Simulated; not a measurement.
This script makes vertical energies of changing the electron count of CH₃Cl₂ISi, SMILES C[Si](Cl)(Cl)I with the program, Python API.

`ch3cl2isi_ip.py`
```python
'''Removing and adding an electron on CH3Cl2ISi at fixed geometry.'''

import dft as az


def energy(molecule, charge=0, unpaired=0):
    calc = molecule.calculation().basis(gaussian='def2-SVPD').functional('PBE0')
    if charge:
        calc = calc.charge(charge)
    if unpaired:
        calc = calc.spin('collinear', total=unpaired)
    return calc.run().report['free_energy_ev']

molecule = (
    az.Crystal.molecule()
    .atom('C', [-0.679, -0.3417, 0.7206])
    .atom('Si', [0.5282, 0.1544, -0.5505])
    .atom('Cl', [2.2303, -0.8817, -0.2416])
    .atom('Cl', [-0.0267, -0.38, -2.4194])
    .atom('I', [0.9823, 2.5483, -0.5116])
    .atom('H', [-0.9382, -1.3552, 0.6931])
    .atom('H', [-1.6484, 0.2253, 0.5396])
    .atom('H', [-0.3564, -0.0266, 1.714])
)

# delta-SCF style differences, no relaxation
parent = energy(molecule, 0, 0)
cation = energy(molecule, 1, 1)
print(f'E(N)   = {parent:.5f} eV')
print(f'E(N-1) = {cation:.5f} eV  (1 unpaired)')
print(f'vertical ionisation energy {cation - parent:.3f} eV')
anion = energy(molecule, -1, 1)
print(f'E(N+1) = {anion:.5f} eV  (1 unpaired)')
print(f'vertical electron affinity {parent - anion:.3f} eV' + ('' if anion < parent else ' (unbound in this basis)'))
print(f'fundamental gap IP - EA = {cation + anion - 2 * parent:.3f} eV')
```

What does it cost to change the electron count at this fixed geometry?

At this unrelaxed geometry removing an electron costs 10.04 eV and an added one is unbound in this basis (by 0.40 eV).

What the script printed:

Running `python ch3cl2isi_ip.py` prints:
```text
E(N)   = -42090.87755 eV
E(N-1) = -42080.83653 eV  (1 unpaired)
vertical ionisation energy 10.041 eV
E(N+1) = -42090.48131 eV  (1 unpaired)
vertical electron affinity -0.396 eV (unbound in this basis)
fundamental gap IP - EA = 10.437 eV
```

Total energies depend on the basis set; only differences at equal settings carry meaning. The geometry is a force-field or estimated start, not a minimum of this method, and the basis set is short of its limit. All parts are taken at fixed geometry, without zero-point energy. At an unrelaxed start these energies can be a whole eV from those at the minimum, and a small affinity can change sign. def2 sets replace the cores of elements past krypton by effective core potentials. A negative electron affinity means that the anion is unbound here; its size hangs on the basis and tends to about zero as the basis grows, and so does its part in any gap built on it. Finished in 110 s on 1 thread of Arm Neoverse V2, with other jobs on the host, peak memory 0.78 GiB.
